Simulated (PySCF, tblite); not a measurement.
# C2H7OSi radical: changes of charge, part 2 of 4

tblite 0.8.0 and PySCF 2.14.0. Atoms count from 0. The steps go on from the part before.

### Step 9. Relaxing the molecule at PBE0-D3(BJ)/ma-def2-SVP

This step treats C2H7OSi+, `C=[O+][SiH2]C`.

The job: settings as JSON, then the geometry in Å.

```
{"job": {"xc": "PBE0", "basis": "ma-def2-SVP", "d3": "d3bj", "grid": 1, "kind": "geom"}, "charge": 1, "multiplicity": 1}
C      1.405029     0.641291    -0.336125
Si     0.082001    -0.128077     0.733487
C     -1.496773    -0.544052    -0.350032
O     -1.868781     0.611196    -0.853378
H      1.715523    -0.047552    -1.136424
H      1.026843     1.563247    -0.802155
H      2.292701     0.892948     0.264696
H      0.501954    -1.449504     1.295481
H     -0.352248     0.773844     1.837241
H     -2.193621    -1.013580     0.382636
H     -1.109861    -1.296435    -1.077575
```

What it wrote:

```text
step   0  E = -444.22338363  max force = 0.099897
step   1  E = -444.14536561  max force = 0.601167
step   2  E = -444.24082868  max force = 0.099096
step   3  E = -444.25946830  max force = 0.050010
step   4  E = -444.27252307  max force = 0.030973
step   5  E = -444.28819727  max force = 0.019442
step   6  E = -444.30663369  max force = 0.018498
step   7  E = -444.32249842  max force = 0.026399
step   8  E = -444.33153188  max force = 0.044156
step   9  E = -444.34323976  max force = 0.034054
step  10  E = -444.31794470  max force = 0.084898
step  11  E = -444.34780430  max force = 0.040781
step  12  E = -444.35259973  max force = 0.010593
step  13  E = -444.35426550  max force = 0.014231
step  14  E = -444.35630064  max force = 0.009125
step  15  E = -444.35708423  max force = 0.009177
step  16  E = -444.35750894  max force = 0.004702
step  17  E = -444.35763679  max force = 0.004767
step  18  E = -444.35777161  max force = 0.004134
step  19  E = -444.35800192  max force = 0.003592
step  20  E = -444.23198075  max force = 0.130165
step  21  E = -444.34837559  max force = 0.034919
step  22  E = -444.35805697  max force = 0.011074
step  23  E = -444.35876028  max force = 0.002452
step  24  E = -444.35940568  max force = 0.002991
step  25  E = -444.35873287  max force = 0.020165
step  26  E = -444.36030110  max force = 0.007037
step  27  E = -444.36120398  max force = 0.005649
step  28  E = -444.36208679  max force = 0.004647
step  29  E = -444.36293168  max force = 0.006567
step  30  E = -444.36311272  max force = 0.002595
step  31  E = -444.36292071  max force = 0.006521
step  32  E = -444.36313813  max force = 0.002762
step  33  E = -444.36316637  max force = 0.000555
step  34  E = -444.36317108  max force = 0.000362
optimisation converged
```

Wall time 4.5 min (1 thread of Intel Xeon at 2.50GHz, shared host); peak memory 0.45 GiB.

Step by step: (not every step is listed) (the energy doesn't fall at every step)

| step | energy from step 0 (eV) | largest force component (eV/Å) |
| --- | --- | --- |
| 0 | 0.0000 | 5.1369 |
| 1 | 2.1230 | 30.9133 |
| 2 | -0.4747 | 5.0957 |
| 3 | -0.9819 | 2.5716 |
| 4 | -1.3372 | 1.5927 |
| 5 | -1.7637 | 0.9997 |
| 6 | -2.2653 | 0.9512 |
| 7 | -2.6971 | 1.3575 |
| 8 | -2.9429 | 2.2706 |
| 10 | -2.5731 | 4.3656 |
| 12 | -3.5161 | 0.5447 |
| 14 | -3.6169 | 0.4692 |
| 16 | -3.6497 | 0.2418 |
| 18 | -3.6569 | 0.2126 |
| 20 | -0.2339 | 6.6934 |
| 22 | -3.6646 | 0.5694 |
| 24 | -3.7013 | 0.1538 |
| 26 | -3.7257 | 0.3619 |
| 28 | -3.7743 | 0.2390 |
| 29 | -3.7973 | 0.3377 |
| 30 | -3.8022 | 0.1334 |
| 31 | -3.7970 | 0.3353 |
| 32 | -3.8029 | 0.1420 |
| 33 | -3.8037 | 0.0285 |
| 34 | -3.8038 | 0.0186 |

Close pairs (by a distance rule), those that changed most:

```csv
bond,before (Å),after (Å),change (Å)
Si1–C2,1.959,2.853,+0.893
Si1–O3,2.621,1.873,-0.748
C2–O3,1.314,1.226,-0.088
C0–Si1,1.867,1.834,-0.033
Si1–H7,1.496,1.481,-0.015
C2–H10,1.116,1.104,-0.012
Si1–H8,1.490,1.482,-0.008
C2–H9,1.115,1.107,-0.008
```

The final coordinates are the input of the step that follows.

```
                         at the end point                 value
  point group (found at 0.08 Å tolerance)                    C1
rotational constants (GHz, main isotopes)  15.613, 3.144, 2.756
```

### Step 10. Single point (C2H7OSi radical): B3LYP-D3(BJ)/ma-def2-TZVP

Geometry: PBE0-D3(BJ)/ma-def2-SVP, that of another charge or spin state.

The job: settings as JSON, then the geometry in Å.

```
{"job": {"kind": "sp", "xc": "B3LYP", "basis": "ma-def2-TZVP", "d3": "d3bj", "grid": 2}, "charge": 0, "multiplicity": 2}
C      1.671460     0.828865    -0.339689
Si     0.395743     0.025727     0.704697
C     -2.080295    -0.860638    -0.400851
O     -0.939553    -0.428933    -0.527049
H      2.044057     0.139829    -1.112663
H      1.289311     1.743494    -0.817202
H      2.525119     1.112429     0.299202
H      0.685761    -1.323170     1.243824
H     -0.395710     0.874329     1.626776
H     -2.523074    -1.056618     0.594835
H     -2.670178    -1.051988    -1.314139
```

What it wrote:

```text
coarse grid: 9224 points
cycle   1  E = -445.0919103460  dE =  2.795e-01  |g| = 5.382e-01  |ddm| = 1.664e+00
cycle   2  E = -444.7315582946  dE =  3.604e-01  |g| = 1.066e+00  |ddm| = 1.865e+00
cycle   3  E = -445.1979961102  dE = -4.664e-01  |g| = 1.229e-01  |ddm| = 1.688e+00
cycle   4  E = -445.2035860247  dE = -5.590e-03  |g| = 5.341e-02  |ddm| = 1.074e-01
cycle   5  E = -445.2049718100  dE = -1.386e-03  |g| = 6.932e-03  |ddm| = 4.359e-02
cycle   6  E = -445.2050062250  dE = -3.442e-05  |g| = 1.919e-03  |ddm| = 1.434e-02
cycle   7  E = -445.2050103727  dE = -4.148e-06  |g| = 8.285e-04  |ddm| = 6.164e-03
final grid: 83160 points
cycle   8  E = -445.1994546456  dE = -2.543e-05  |g| = 2.830e-03  |ddm| = 2.488e-02
cycle   9  E = -445.1994525440  dE =  2.102e-06  |g| = 3.492e-03  |ddm| = 4.356e-03
cycle  10  E = -445.1994585254  dE = -5.981e-06  |g| = 1.742e-04  |ddm| = 2.170e-03
cycle  11  E = -445.1994585398  dE = -1.438e-08  |g| = 1.604e-04  |ddm| = 3.658e-04
cycle  12  E = -445.1994585511  dE = -1.133e-08  |g| = 4.952e-05  |ddm| = 1.927e-04
cycle  13  E = -445.1994585532  dE = -2.046e-09  |g| = 1.817e-05  |ddm| = 1.346e-04
converged SCF energy = -445.1994585532
```

Run time: 24 s. Hardware: 1 thread of Intel Xeon at 2.50GHz, shared host; peak memory 0.6 GiB.

### Step 11. Single point (C2H7OSi+, C=[O+][SiH2]C): B3LYP-D3(BJ)/ma-def2-TZVP

Geometry: PBE0-D3(BJ)/ma-def2-SVP.

The job, as its differences from that of step 10:

```diff
@@ -1,2 +1,2 @@
-{"job": {"kind": "sp", "xc": "B3LYP", "basis": "ma-def2-TZVP", "d3": "d3bj", "grid": 2}, "charge": 0, "multiplicity": 2}
+{"job": {"kind": "sp", "xc": "B3LYP", "basis": "ma-def2-TZVP", "d3": "d3bj", "grid": 2}, "charge": 1, "multiplicity": 1}
 C      1.671460     0.828865    -0.339689
```

What it wrote:

```text
coarse grid: 9224 points
cycle   1  E = -444.8945407697  dE =  4.768e-01  |g| = 6.802e-01  |ddm| = 2.250e+00
cycle   2  E = -444.6541937283  dE =  2.403e-01  |g| = 1.319e+00  |ddm| = 9.993e-01
cycle   3  E = -444.9788235705  dE = -3.246e-01  |g| = 1.859e-01  |ddm| = 6.626e-01
cycle   4  E = -444.9859318400  dE = -7.108e-03  |g| = 4.682e-02  |ddm| = 1.421e-01
cycle   5  E = -444.9863995785  dE = -4.677e-04  |g| = 1.280e-02  |ddm| = 3.329e-02
cycle   6  E = -444.9864408803  dE = -4.130e-05  |g| = 1.860e-03  |ddm| = 1.055e-02
cycle   7  E = -444.9864415743  dE = -6.940e-07  |g| = 2.567e-04  |ddm| = 1.265e-03
final grid: 83160 points
cycle   8  E = -444.9804880983  dE = -2.491e-05  |g| = 4.862e-03  |ddm| = 3.117e-02
cycle   9  E = -444.9804821168  dE =  5.982e-06  |g| = 7.286e-03  |ddm| = 5.990e-03
cycle  10  E = -444.9804927576  dE = -1.064e-05  |g| = 1.516e-03  |ddm| = 3.881e-03
cycle  11  E = -444.9804931779  dE = -4.203e-07  |g| = 1.848e-04  |ddm| = 7.768e-04
cycle  12  E = -444.9804931855  dE = -7.585e-09  |g| = 6.683e-05  |ddm| = 1.715e-04
converged SCF energy = -444.9804931855
```

Run time: 14 s. Hardware: 1 thread of Intel Xeon at 2.50GHz, shared host; peak memory 0.62 GiB.

### Step 12. Single point (C₂H₇OSi radical): B3LYP-D3(BJ)/ma-def2-TZVP in tetrahydrofuran

Geometry: PBE0-D3(BJ)/ma-def2-SVP.

The job: settings as JSON, then the geometry in Å.

```
{"job": {"kind": "sp", "xc": "B3LYP", "basis": "ma-def2-TZVP", "d3": "d3bj", "grid": 2, "solvent": "tetrahydrofuran"}, "charge": 0, "multiplicity": 2}
C      1.405029     0.641291    -0.336125
Si     0.082001    -0.128077     0.733487
C     -1.496773    -0.544052    -0.350032
O     -1.868781     0.611196    -0.853378
H      1.715523    -0.047552    -1.136424
H      1.026843     1.563247    -0.802155
H      2.292701     0.892948     0.264696
H      0.501954    -1.449504     1.295481
H     -0.352248     0.773844     1.837241
H     -2.193621    -1.013580     0.382636
H     -1.109861    -1.296435    -1.077575
```

What it wrote:

```text
final grid: 83160 points
cycle   1  E = -445.0782903320  dE =  6.445e-02  |g| = 5.484e-01  |ddm| = 7.254e-01
cycle   2  E = -444.8478344586  dE =  2.305e-01  |g| = 9.958e-01  |ddm| = 9.161e-01
cycle   3  E = -445.1961157215  dE = -3.483e-01  |g| = 1.155e-01  |ddm| = 4.862e-01
cycle   4  E = -445.2017549063  dE = -5.639e-03  |g| = 4.446e-02  |ddm| = 9.857e-02
cycle   5  E = -445.2027273896  dE = -9.725e-04  |g| = 9.050e-03  |ddm| = 2.914e-02
cycle   6  E = -445.2027714652  dE = -4.408e-05  |g| = 5.006e-03  |ddm| = 9.211e-03
cycle   7  E = -445.2027882445  dE = -1.678e-05  |g| = 1.169e-03  |ddm| = 6.199e-03
cycle   8  E = -445.2027890763  dE = -8.318e-07  |g| = 5.761e-04  |ddm| = 1.509e-03
cycle   9  E = -445.2027892672  dE = -1.909e-07  |g| = 8.123e-05  |ddm| = 4.790e-04
cycle  10  E = -445.2027892732  dE = -5.961e-09  |g| = 3.073e-05  |ddm| = 1.112e-04
converged SCF energy = -445.2027892732
```

Run time: 31 s. Hardware: 1 thread of Intel Xeon at 2.50GHz, shared host; peak memory 0.65 GiB.

### Step 13. Single point (C₂H₇OSi+, C=[O+][SiH2]C): B3LYP-D3(BJ)/ma-def2-TZVP in tetrahydrofuran

Geometry: PBE0-D3(BJ)/ma-def2-SVP.

The job: settings as JSON, then the geometry in Å.

```
{"job": {"kind": "sp", "xc": "B3LYP", "basis": "ma-def2-TZVP", "d3": "d3bj", "grid": 2, "solvent": "tetrahydrofuran"}, "charge": 1, "multiplicity": 1}
C      1.671460     0.828865    -0.339689
Si     0.395743     0.025727     0.704697
C     -2.080295    -0.860638    -0.400851
O     -0.939553    -0.428933    -0.527049
H      2.044057     0.139829    -1.112663
H      1.289311     1.743494    -0.817202
H      2.525119     1.112429     0.299202
H      0.685761    -1.323170     1.243824
H     -0.395710     0.874329     1.626776
H     -2.523074    -1.056618     0.594835
H     -2.670178    -1.051988    -1.314139
```

What it wrote:

```text
final grid: 83160 points
cycle   1  E = -445.0606432112  dE = -6.104e-04  |g| = 1.893e-02  |ddm| = 1.307e-01
cycle   2  E = -445.0605499283  dE =  9.328e-05  |g| = 3.092e-02  |ddm| = 2.769e-02
cycle   3  E = -445.0607194630  dE = -1.695e-04  |g| = 5.228e-03  |ddm| = 1.457e-02
cycle   4  E = -445.0607248856  dE = -5.423e-06  |g| = 8.096e-04  |ddm| = 3.482e-03
cycle   5  E = -445.0607250139  dE = -1.283e-07  |g| = 3.054e-04  |ddm| = 6.726e-04
cycle   6  E = -445.0607250357  dE = -2.184e-08  |g| = 9.012e-05  |ddm| = 2.653e-04
cycle   7  E = -445.0607250376  dE = -1.867e-09  |g| = 2.137e-05  |ddm| = 6.623e-05
converged SCF energy = -445.0607250376
```

Run time: 16 s. Hardware: 1 thread of Intel Xeon at 2.50GHz, shared host; peak memory 0.64 GiB.

### Step 14. Single point (C₂H₇OSi radical): B3LYP-D3(BJ)/ma-def2-TZVP in water

Geometry: PBE0-D3(BJ)/ma-def2-SVP.

The job: settings as JSON, then the geometry in Å.

```
{"job": {"kind": "sp", "xc": "B3LYP", "basis": "ma-def2-TZVP", "d3": "d3bj", "grid": 2, "solvent": "water"}, "charge": 0, "multiplicity": 2}
C      1.405029     0.641291    -0.336125
Si     0.082001    -0.128077     0.733487
C     -1.496773    -0.544052    -0.350032
O     -1.868781     0.611196    -0.853378
H      1.715523    -0.047552    -1.136424
H      1.026843     1.563247    -0.802155
H      2.292701     0.892948     0.264696
H      0.501954    -1.449504     1.295481
H     -0.352248     0.773844     1.837241
H     -2.193621    -1.013580     0.382636
H     -1.109861    -1.296435    -1.077575
```

What it wrote:

```text
final grid: 83160 points
cycle   1  E = -445.0860216610  dE =  5.948e-02  |g| = 5.364e-01  |ddm| = 6.864e-01
cycle   2  E = -444.8747094156  dE =  2.113e-01  |g| = 9.629e-01  |ddm| = 8.665e-01
cycle   3  E = -445.1979164975  dE = -3.232e-01  |g| = 1.126e-01  |ddm| = 4.648e-01
cycle   4  E = -445.2033341275  dE = -5.418e-03  |g| = 4.099e-02  |ddm| = 9.401e-02
cycle   5  E = -445.2041681822  dE = -8.341e-04  |g| = 8.853e-03  |ddm| = 2.716e-02
cycle   6  E = -445.2042107687  dE = -4.259e-05  |g| = 4.878e-03  |ddm| = 8.774e-03
cycle   7  E = -445.2042270114  dE = -1.624e-05  |g| = 1.157e-03  |ddm| = 6.003e-03
cycle   8  E = -445.2042278463  dE = -8.349e-07  |g| = 5.572e-04  |ddm| = 1.498e-03
cycle   9  E = -445.2042280273  dE = -1.810e-07  |g| = 7.374e-05  |ddm| = 4.727e-04
cycle  10  E = -445.2042280324  dE = -5.060e-09  |g| = 2.644e-05  |ddm| = 1.033e-04
converged SCF energy = -445.2042280324
```

It took 30 s on 1 thread of Intel Xeon at 2.50GHz, shared host; peak memory 0.65 GiB.

### Step 15. Single point (C₂H₇OSi+, C=[O+][SiH2]C): B3LYP-D3(BJ)/ma-def2-TZVP in water

Geometry: PBE0-D3(BJ)/ma-def2-SVP.

The job: settings as JSON, then the geometry in Å.

```
{"job": {"kind": "sp", "xc": "B3LYP", "basis": "ma-def2-TZVP", "d3": "d3bj", "grid": 2, "solvent": "water"}, "charge": 1, "multiplicity": 1}
C      1.671460     0.828865    -0.339689
Si     0.395743     0.025727     0.704697
C     -2.080295    -0.860638    -0.400851
O     -0.939553    -0.428933    -0.527049
H      2.044057     0.139829    -1.112663
H      1.289311     1.743494    -0.817202
H      2.525119     1.112429     0.299202
H      0.685761    -1.323170     1.243824
H     -0.395710     0.874329     1.626776
H     -2.523074    -1.056618     0.594835
H     -2.670178    -1.051988    -1.314139
```

What it wrote:

```text
final grid: 83160 points
cycle   1  E = -445.0720906662  dE = -8.807e-04  |g| = 2.205e-02  |ddm| = 1.546e-01
cycle   2  E = -445.0719698271  dE =  1.208e-04  |g| = 3.566e-02  |ddm| = 3.323e-02
cycle   3  E = -445.0721945742  dE = -2.247e-04  |g| = 6.026e-03  |ddm| = 1.676e-02
cycle   4  E = -445.0722016658  dE = -7.092e-06  |g| = 9.926e-04  |ddm| = 4.018e-03
cycle   5  E = -445.0722018648  dE = -1.990e-07  |g| = 3.910e-04  |ddm| = 8.905e-04
cycle   6  E = -445.0722019012  dE = -3.638e-08  |g| = 1.112e-04  |ddm| = 3.549e-04
cycle   7  E = -445.0722019040  dE = -2.833e-09  |g| = 2.512e-05  |ddm| = 8.192e-05
converged SCF energy = -445.0722019040
```

It took 14 s on 1 thread of Intel Xeon at 2.50GHz, shared host; peak memory 0.64 GiB.

### Step 16. Single point (C2H7OSi+ (triplet)): B3LYP-D3(BJ)/ma-def2-TZVP

Geometry: PBE0-D3(BJ)/ma-def2-SVP, that of another charge or spin state.

The job: settings as JSON, then the geometry in Å.

```
{"job": {"kind": "sp", "xc": "B3LYP", "basis": "ma-def2-TZVP", "d3": "d3bj", "grid": 2}, "charge": 1, "multiplicity": 3}
C      1.405029     0.641291    -0.336125
Si     0.082001    -0.128077     0.733487
C     -1.496773    -0.544052    -0.350032
O     -1.868781     0.611196    -0.853378
H      1.715523    -0.047552    -1.136424
H      1.026843     1.563247    -0.802155
H      2.292701     0.892948     0.264696
H      0.501954    -1.449504     1.295481
H     -0.352248     0.773844     1.837241
H     -2.193621    -1.013580     0.382636
H     -1.109861    -1.296435    -1.077575
```

What it wrote:

```text
coarse grid: 9224 points
cycle   1  E = -444.7419302683  dE =  4.784e-01  |g| = 4.260e-01  |ddm| = 1.599e+00
cycle   2  E = -444.5045635760  dE =  2.374e-01  |g| = 8.798e-01  |ddm| = 7.866e-01
cycle   3  E = -444.8326336286  dE = -3.281e-01  |g| = 1.483e-01  |ddm| = 5.181e-01
cycle   4  E = -444.8395017973  dE = -6.868e-03  |g| = 1.228e-01  |ddm| = 1.912e-01
cycle   5  E = -444.8462842991  dE = -6.783e-03  |g| = 2.708e-02  |ddm| = 7.404e-02
cycle   6  E = -444.8467288575  dE = -4.446e-04  |g| = 1.122e-02  |ddm| = 2.866e-02
cycle   7  E = -444.8468569219  dE = -1.281e-04  |g| = 3.245e-03  |ddm| = 1.779e-02
cycle   8  E = -444.8468834320  dE = -2.651e-05  |g| = 1.392e-03  |ddm| = 9.953e-03
cycle   9  E = -444.8468892907  dE = -5.859e-06  |g| = 8.653e-04  |ddm| = 5.318e-03
final grid: 83160 points
cycle  10  E = -444.8409690395  dE = -2.554e-05  |g| = 2.417e-03  |ddm| = 2.096e-02
cycle  11  E = -444.8409672633  dE =  1.776e-06  |g| = 3.079e-03  |ddm| = 3.401e-03
cycle  12  E = -444.8409719371  dE = -4.674e-06  |g| = 3.396e-04  |ddm| = 1.972e-03
cycle  13  E = -444.8409719669  dE = -2.984e-08  |g| = 3.053e-04  |ddm| = 3.438e-04
cycle  14  E = -444.8409720128  dE = -4.582e-08  |g| = 9.596e-05  |ddm| = 2.489e-04
cycle  15  E = -444.8409720206  dE = -7.843e-09  |g| = 3.010e-05  |ddm| = 1.074e-04
converged SCF energy = -444.8409720206
```

Wall time 26 s (1 thread of Intel Xeon at 2.50GHz, shared host); peak memory 0.6 GiB.

### Step 17. Geometry optimisation with GFN2-xTB

This step treats C2H7OSi+ (triplet).

The job: settings as JSON, then the geometry in Å.

```
{"job": {"kind": "relax", "xc": "GFN2-xTB", "basis": "xTB"}, "charge": 1, "multiplicity": 3}
C      1.421300     0.635200    -0.341400
Si     0.071300    -0.119400     0.710500
C     -1.479300    -0.551700    -0.346800
O     -1.871300     0.625800    -0.874000
H      1.712300    -0.051400    -1.125100
H      1.015800     1.561500    -0.810900
H      2.293100     0.898800     0.253700
H      0.513400    -1.440500     1.300500
H     -0.343200     0.767000     1.836000
H     -2.203000    -1.016300     0.387900
H     -1.116800    -1.300400    -1.084400
```

What it wrote:

```text
step      E/eV     max force
  0    -354.73882    3.803
  1    -355.06269    1.995
  2    -355.13782    1.226
  3    -355.20024    0.645
  4    -355.22891    0.575
  5    -355.24972    0.286
  6    -355.25447    0.284
  7    -355.25931    0.238
  8    -355.26213    0.176
  9    -355.26453    0.131
 10    -355.26630    0.133
 11    -355.26778    0.143
 12    -355.26914    0.115
 13    -355.27011    0.074
 14    -355.27059    0.056
 15    -355.27086    0.037
 16    -355.27103    0.035
 17    -355.27112    0.022
 18    -355.27118    0.024
 19    -355.27126    0.026
 20    -355.27139    0.035
 21    -355.27155    0.036
 22    -355.27169    0.028
 23    -355.27177    0.025
 24    -355.27184    0.024
 25    -355.27190    0.022
 26    -355.27197    0.022
 27    -355.27202    0.020
 28    -355.27207    0.027
 29    -355.27217    0.036
 30    -355.27232    0.039
 31    -355.27252    0.043
 32    -355.27267    0.032
 33    -355.27276    0.025
 34    -355.27283    0.027
 35    -355.27290    0.022
 36    -355.27296    0.019
 37    -355.27299    0.017
 38    -355.27302    0.018
 39    -355.27307    0.023
 40    -355.27314    0.029
 41    -355.27323    0.025
 42    -355.27328    0.015
 43    -355.27330    0.014
 44    -355.27331    0.014
 45    -355.27333    0.013
 46    -355.27336    0.015
 47    -355.27339    0.013
 48    -355.27341    0.009
```

Hardware: 1 thread of Intel Xeon at 2.50GHz, shared host.

Step by step: (not every step is listed)

```csv
step,energy from step 0 (eV),largest force (eV/Å)
0,0.0000,3.8035
1,-0.3239,1.9947
2,-0.3990,1.2257
3,-0.4614,0.6446
4,-0.4901,0.5754
5,-0.5109,0.2859
6,-0.5157,0.2836
7,-0.5205,0.2382
8,-0.5233,0.1760
11,-0.5290,0.1431
14,-0.5318,0.0557
17,-0.5323,0.0217
20,-0.5326,0.0353
23,-0.5330,0.0249
26,-0.5332,0.0222
29,-0.5334,0.0361
32,-0.5339,0.0321
35,-0.5341,0.0224
38,-0.5342,0.0177
41,-0.5344,0.0248
43,-0.5345,0.0141
44,-0.5345,0.0137
45,-0.5345,0.0134
46,-0.5345,0.0154
47,-0.5346,0.0130
48,-0.5346,0.0094
```

Close pairs (by a distance rule), those that changed most:

| bond | before (Å) | after (Å) | change (Å) |
| --- | --- | --- | --- |
| Si1–C2 | 1.926 | 2.174 | +0.248 |
| C2–O3 | 1.348 | 1.243 | -0.105 |
| Si1–H7 | 1.513 | 1.463 | -0.050 |
| Si1–H8 | 1.491 | 1.461 | -0.031 |
| C0–H5 | 1.115 | 1.092 | -0.023 |
| C0–Si1 | 1.870 | 1.892 | +0.022 |
| C2–H9 | 1.131 | 1.114 | -0.017 |
| C0–H4 | 1.082 | 1.091 | +0.009 |

The final coordinates are the input of the step that follows.

### Step 18. Vibrational analysis with GFN2-xTB

The job: settings as JSON, then the geometry in Å.

```
{"job": {"kind": "ir", "xc": "GFN2-xTB", "basis": "xTB"}, "charge": 1, "multiplicity": 3}
C      1.416706     0.642438    -0.348766
Si     0.231091    -0.135570     0.903760
C     -1.488532    -0.494598    -0.377362
O     -1.836511     0.595232    -0.864139
H      1.733133    -0.064404    -1.116914
H      0.939061     1.494221    -0.837972
H      2.314426     0.999662     0.155383
H      0.446752    -1.520084     1.324338
H     -0.373751     0.774596     1.872950
H     -2.222510    -1.006276     0.286603
H     -1.146248    -1.276549    -1.091958
```

What it wrote:

```text
mode    cm-1     km/mol
  1      16.0     22.38
  2     106.8      0.87
  3     124.1      0.25
  4     221.0     12.80
  5     338.2     10.96
  6     408.4     30.22
  7     439.9      0.91
  8     573.1      2.87
  9     620.3     41.14
 10     700.3    115.46
 11     737.7     15.88
 12     784.6     50.69
 13     798.0     66.31
 14     907.5     12.88
 15     999.2    146.56
 16    1211.5    140.47
 17    1296.6     72.87
 18    1367.7     21.57
 19    1388.0     13.65
 20    1505.1    143.40
 21    2280.6    124.90
 22    2288.1     44.53
 23    2598.6     40.71
 24    2673.7     61.28
 25    2979.3     38.78
 26    2997.0      9.21
 27    3009.9     26.73
ZPE 199.604  H(298)-E 221.680  G(298)-E 116.155 kJ/mol  S 353.93 J/(mol K)
```

Hardware: 1 thread of Intel Xeon at 2.50GHz, shared host.

Which atoms move in the most intense modes:

```
cm⁻¹  km/mol                               atoms
 700   115.5                    H7 46 %, H8 39 %
 798    66.3           H6 31 %, H5 27 %, C0 16 %
 999   146.6          H10 41 %, H9 39 %, C2 17 %
1212   140.5                   H10 45 %, H9 45 %
1297    72.9  H5 29 %, H6 28 %, H4 24 %, C0 15 %
1505   143.4                    C2 51 %, O3 46 %
2281   124.9                             H7 94 %
2674    61.3                   H10 54 %, H9 43 %
```

(Continued in part 3 of 4.)
